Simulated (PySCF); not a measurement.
# TiH12O6 (+2): ligand-field states, part 2 of 2

PySCF 2.14.0. Atoms count from 0. Earlier steps stand in the parts before.

## 6. Ligand-field states: state-averaged CASSCF (axial bond length × 1.1)

The job: settings as JSON, then the geometry in Å.

```
{"job": {"kind": "lf", "basis": {"metal": "x2c-TZVPall", "ligand": "x2c-SVPall"}, "nevpt": true, "reuse": true}, "charge": 2, "metal": "Ti", "open_shell": "d2"}
Ti     0.000000     0.000000     0.000000
O      0.000000     0.000000     2.442000
H      0.775000     0.000000     3.017000
H     -0.775000     0.000000     3.017000
O      0.000000     0.000000    -2.442000
H      0.775000     0.000000    -3.017000
H     -0.775000     0.000000    -3.017000
O      2.220000     0.000000     0.000000
H      2.795000     0.775000     0.000000
H      2.795000    -0.775000     0.000000
O     -2.220000     0.000000     0.000000
H     -2.795000     0.775000     0.000000
H     -2.795000    -0.775000     0.000000
O      0.000000     2.220000     0.000000
H      0.000000     2.795000     0.775000
H      0.000000     2.795000    -0.775000
O     -0.000000    -2.220000     0.000000
H     -0.000000    -2.795000     0.775000
H     -0.000000    -2.795000    -0.775000
```

Level: state-averaged CASSCF of the metal d shell, SC-NEVPT2 on the averaged canonical orbitals, state-interaction spin-orbit coupling.

Standard output:

```text
basis functions 192, electrons 80, active (2e, 5o)
start from the orbitals of the previous structure
stage 1: DIIS on the effective Fock matrix, level shift 0.30
cycle   1  E = -1308.3578758796  dE = -1.308e+03  max|g| = 1.055e+00
cycle   2  E = -1308.5404461630  dE = -1.826e-01  max|g| = 1.364e-01
cycle   3  E = -1308.5504228305  dE = -9.977e-03  max|g| = 3.394e-02
cycle   4  E = -1308.5517118025  dE = -1.289e-03  max|g| = 1.558e-02
cycle   5  E = -1308.5519188129  dE = -2.070e-04  max|g| = 6.365e-03
cycle   6  E = -1308.5519577465  dE = -3.893e-05  max|g| = 2.836e-03
cycle   7  E = -1308.5519659993  dE = -8.253e-06  max|g| = 1.105e-03
cycle   8  E = -1308.5519679524  dE = -1.953e-06  max|g| = 4.447e-04
cycle   9  E = -1308.5519684892  dE = -5.367e-07  max|g| = 1.691e-04
cycle  10  E = -1308.5519686229  dE = -1.337e-07  max|g| = 1.025e-04
cycle  11  E = -1308.5519686608  dE = -3.799e-08  max|g| = 5.757e-05
cycle  12  E = -1308.5519686703  dE = -9.513e-09  max|g| = 3.124e-05
cycle  13  E = -1308.5519686728  dE = -2.478e-09  max|g| = 1.497e-05
cycle  14  E = -1308.5519686734  dE = -5.318e-10  max|g| = 6.889e-06
converged average energy = -1308.5519686734

 mult deg   label        CASSCF/cm-1   NEVPT2/cm-1
   3   1   3B2g                0.0           0.0
   3   1   3B1g                7.8          28.3
   3   1   3B3g              663.4         844.4
   3   1   3B1g             6584.3        7510.6
   3   1   3B3g             8446.4        9405.6
   1   1   1B1g            11250.1        9512.5
   1   1   1Ag             11599.7        9693.0
   1   1   1B2g            11929.5       10017.3
   3   1   3B2g             9246.7       10375.4
   1   1   1B3g            12671.4       10910.5
   1   1   1Ag             13039.1       11250.9
   3   1   3B3g            18750.7       17333.7
   3   1   3B2g            19492.9       18211.7
   1   1   1B1g            20696.2       19582.3
   3   1   3Ag             17697.2       19668.5
   1   1   1B3g            21292.4       20053.8
   1   1   1Ag             22533.7       20559.2
   1   1   1B2g            22133.7       21053.7
   3   1   3B1g            22584.9       21359.8
   1   1   1B3g            24927.4       24017.4
   1   1   1B2g            25759.0       24985.5
   1   1   1B1g            27729.5       26906.9
   1   1   1Ag             31874.9       31235.5
   1   1   1Ag             31818.4       31482.5
   1   1   1Ag             52643.3       47446.8

spin-orbit levels / cm-1
      0.00  x1  3B2g 0.58 3B1g 0.42
      2.84  x1  3B2g 0.58 3B1g 0.42
     73.06  x1  3B2g 0.99
     97.11  x1  3B1g 0.99
    164.09  x1  3B1g 0.56 3B2g 0.41
    182.75  x1  3B1g 0.58 3B2g 0.42
    928.95  x1  3B3g 0.99
    932.51  x1  3B3g 0.99
    938.33  x1  3B3g 0.98
   7587.20  x1  3B1g 1.00
   7588.15  x1  3B1g 1.00
   7593.96  x1  3B1g 1.00
   9391.50  x1  3B3g 0.66 1B1g 0.33
   9475.67  x1  3B3g 0.98
   9486.83  x1  3B3g 1.00
   9668.95  x1  1B1g 0.65 3B3g 0.34
   9773.34  x1  1Ag 1.00
  10112.38  x1  1B2g 0.98
  10443.67  x1  3B2g 0.98
  10458.74  x1  3B2g 1.00
  10474.47  x1  3B2g 0.98
  11005.68  x1  1B3g 0.98
  11331.20  x1  1Ag 1.00
  17411.89  x1  3B3g 1.00
  17412.17  x1  3B3g 1.00
  17414.74  x1  3B3g 1.00
  18292.16  x1  3B2g 1.00
  18293.91  x1  3B2g 1.00
  18294.33  x1  3B2g 1.00
  19586.56  x1  1B1g 0.67 3Ag 0.32
```

It took 12 s on 1 thread of Arm Neoverse V1, shared host; peak memory 0.49 GiB.

Warnings kept with the result: spin Hamiltonian not valid, low-lying orbital states.

From this job:

| quantity | value |
| --- | --- |
| spin-orbit constant ζ | 120 cm⁻¹ |

Powder susceptibility:

| T (K) | χT (cm³ K/mol) | μ(eff) |
| --- | --- | --- |
| 2 | 0.042 | 0.58 |
| 20 | 0.195 | 1.25 |
| 100 | 0.685 | 2.34 |
| 300 | 1.092 | 2.96 |

## 7. Ligand-field states: state-averaged CASSCF (axial bond length × 1.2)

The job, as its differences from that of step 6:

```diff
@@ -2,8 +2,8 @@
 Ti     0.000000     0.000000     0.000000
-O      0.000000     0.000000     2.442000
-H      0.775000     0.000000     3.017000
-H     -0.775000     0.000000     3.017000
-O      0.000000     0.000000    -2.442000
-H      0.775000     0.000000    -3.017000
-H     -0.775000     0.000000    -3.017000
+O      0.000000     0.000000     2.664000
+H      0.775000     0.000000     3.239000
+H     -0.775000     0.000000     3.239000
+O      0.000000     0.000000    -2.664000
+H      0.775000     0.000000    -3.239000
+H     -0.775000     0.000000    -3.239000
 O      2.220000     0.000000     0.000000
```

With the program's defaults for keys left out, this is: state-averaged CASSCF of the metal d shell, SC-NEVPT2 on the averaged canonical orbitals, state-interaction spin-orbit coupling.

Standard output:

```text
basis functions 192, electrons 80, active (2e, 5o)
start from the orbitals of the previous structure
stage 1: DIIS on the effective Fock matrix, level shift 0.30
cycle   1  E = -1308.1582022921  dE = -1.308e+03  max|g| = 1.520e+00
cycle   2  E = -1308.5150072939  dE = -3.568e-01  max|g| = 2.017e-01
cycle   3  E = -1308.5401353168  dE = -2.513e-02  max|g| = 7.248e-02
cycle   4  E = -1308.5441315076  dE = -3.996e-03  max|g| = 3.232e-02
cycle   5  E = -1308.5448174524  dE = -6.859e-04  max|g| = 1.446e-02
cycle   6  E = -1308.5449756026  dE = -1.582e-04  max|g| = 5.607e-03
cycle   7  E = -1308.5450042404  dE = -2.864e-05  max|g| = 2.359e-03
cycle   8  E = -1308.5450111657  dE = -6.925e-06  max|g| = 9.394e-04
cycle   9  E = -1308.5450128362  dE = -1.671e-06  max|g| = 3.676e-04
cycle  10  E = -1308.5450132046  dE = -3.683e-07  max|g| = 1.419e-04
cycle  11  E = -1308.5450132970  dE = -9.244e-08  max|g| = 7.374e-05
cycle  12  E = -1308.5450133158  dE = -1.879e-08  max|g| = 3.991e-05
cycle  13  E = -1308.5450133199  dE = -4.069e-09  max|g| = 1.968e-05
cycle  14  E = -1308.5450133207  dE = -8.006e-10  max|g| = 1.317e-05
cycle  15  E = -1308.5450133209  dE = -2.105e-10  max|g| = 6.158e-06
converged average energy = -1308.5450133209

 mult deg   label        CASSCF/cm-1   NEVPT2/cm-1
   3   1   3B2g                0.0           0.0
   3   1   3B1g               -2.1          34.8
   3   1   3B3g              880.0        1121.7
   3   1   3B1g             4458.0        4949.8
   3   1   3B3g             7333.9        7794.0
   1   1   1B1g            10790.1        9109.1
   3   1   3B2g             8445.2        9139.1
   1   1   1Ag             11368.3        9449.4
   1   1   1B2g            12189.9       10236.3
   1   1   1B3g            13247.4       11493.3
   1   1   1Ag             13724.8       11955.3
   3   1   3B3g            17559.1       16162.7
   3   1   3Ag             15418.1       16990.4
   1   1   1B3g            18667.2       17024.0
   1   1   1B1g            18675.6       17217.1
   3   1   3B2g            18634.1       17448.2
   1   1   1B2g            19851.4       18425.6
   1   1   1Ag             20579.3       18895.9
   3   1   3B1g            23538.1       22292.4
   1   1   1B3g            25049.1       24077.5
   1   1   1B2g            26294.7       25537.1
   1   1   1B1g            28760.2       27902.7
   1   1   1Ag             30093.6       28115.5
   1   1   1Ag             29328.4       28854.1
   1   1   1Ag             52190.8       47103.5

spin-orbit levels / cm-1
      0.00  x1  3B2g 0.58 3B1g 0.42
      3.54  x1  3B2g 0.59 3B1g 0.41
     80.95  x1  3B2g 1.00
    109.13  x1  3B1g 0.99
    183.71  x1  3B1g 0.57 3B2g 0.41
    197.59  x1  3B1g 0.59 3B2g 0.41
   1208.21  x1  3B3g 1.00
   1212.69  x1  3B3g 0.99
   1214.38  x1  3B3g 0.99
   5035.22  x1  3B1g 1.00
   5035.86  x1  3B1g 1.00
   5041.16  x1  3B1g 1.00
   7862.08  x1  3B3g 0.99
   7878.27  x1  3B3g 1.00
   7880.22  x1  3B3g 1.00
   9083.77  x1  1B1g 0.52 3B2g 0.47
   9223.11  x1  3B2g 1.00
   9227.54  x1  3B2g 1.00
   9353.05  x1  3B2g 0.53 1B1g 0.47
   9534.73  x1  1Ag 1.00
  10323.51  x1  1B2g 1.00
  11579.72  x1  1B3g 1.00
  12040.08  x1  1Ag 1.00
  16245.71  x1  3B3g 1.00
  16248.05  x1  3B3g 1.00
  16248.67  x1  3B3g 1.00
  17023.97  x1  3Ag 0.62 1B3g 0.37
  17034.60  x1  3Ag 0.86 1B1g 0.14
  17076.36  x1  3Ag 1.00
  17162.39  x1  1B3g 0.63 3Ag 0.37
```

It took 12 s on 1 thread of Arm Neoverse V1, shared host; peak memory 0.48 GiB.

Warnings kept with the result: spin Hamiltonian not valid, low-lying orbital states.

From this job:

| quantity | value |
| --- | --- |
| spin-orbit constant ζ | 119 cm⁻¹ |

Powder susceptibility:

| T (K) | χT (cm³ K/mol) | μ(eff) |
| --- | --- | --- |
| 2 | 0.028 | 0.47 |
| 20 | 0.170 | 1.17 |
| 100 | 0.661 | 2.30 |
| 300 | 1.100 | 2.97 |

## 8. Ligand field across the series

From the NEVPT2 states (cm⁻¹; the spread is that of the fitted one-electron ligand-field levels):

| step | setting | ground state | next state | orbital spread | Racah B | ζ | μ(eff), 300 K |
| --- | --- | --- | --- | --- | --- | --- | --- |
| 2 | as given | 3Tg | 1Tg at 9785 | 12007 | 714 | 120 | 2.98 |
| 3 | axial bond length × 0.9 | 3B3g | 3B1g at 1769 | 17935 | 706 | 118 | 2.87 |
| 4 | axial bond length × 0.95 | 3B3g | 3B1g at 724 | 14864 | 712 | 119 | 2.91 |
| 5 | axial bond length × 1.05 | 3B2g | 3B1g at 19 | 12413 | 718 | 120 | 2.96 |
| 6 | axial bond length × 1.1 | 3B2g | 3B1g at 28 | 12676 | 727 | 120 | 2.96 |
| 7 | axial bond length × 1.2 | 3B2g | 3B1g at 35 | 13065 | 750 | 119 | 2.97 |

## 9. Summary of results

The summary covers parts 1 to 2.

```
                                                                 quantity       value
                    spin-orbit constant ζ (step 2, state-averaged CASSCF)    120 cm⁻¹
        ground multiplicity, μ(eff) at 300 K (step 2, 6 donors at 2.22 Å)  3, 2.98 μB
ground multiplicity, μ(eff) at 300 K (step 3, 6 donors at 2.00 to 2.22 Å)  3, 2.87 μB
ground multiplicity, μ(eff) at 300 K (step 4, 6 donors at 2.11 to 2.22 Å)  3, 2.91 μB
ground multiplicity, μ(eff) at 300 K (step 5, 6 donors at 2.22 to 2.33 Å)  3, 2.96 μB
ground multiplicity, μ(eff) at 300 K (step 6, 6 donors at 2.22 to 2.44 Å)  3, 2.96 μB
ground multiplicity, μ(eff) at 300 K (step 7, 6 donors at 2.22 to 2.66 Å)  3, 2.97 μB
```

In words: In step 2, χT goes from 0.08 at 2 K to 1.11 cm³ K/mol at 300 K, as higher levels fill or mix in. The spread of the ligand-field levels runs from 12007 cm⁻¹ (as given) to 17935 cm⁻¹ (axial bond length × 0.9); μ(eff) at 300 K: 2.87 to 2.98 μB.
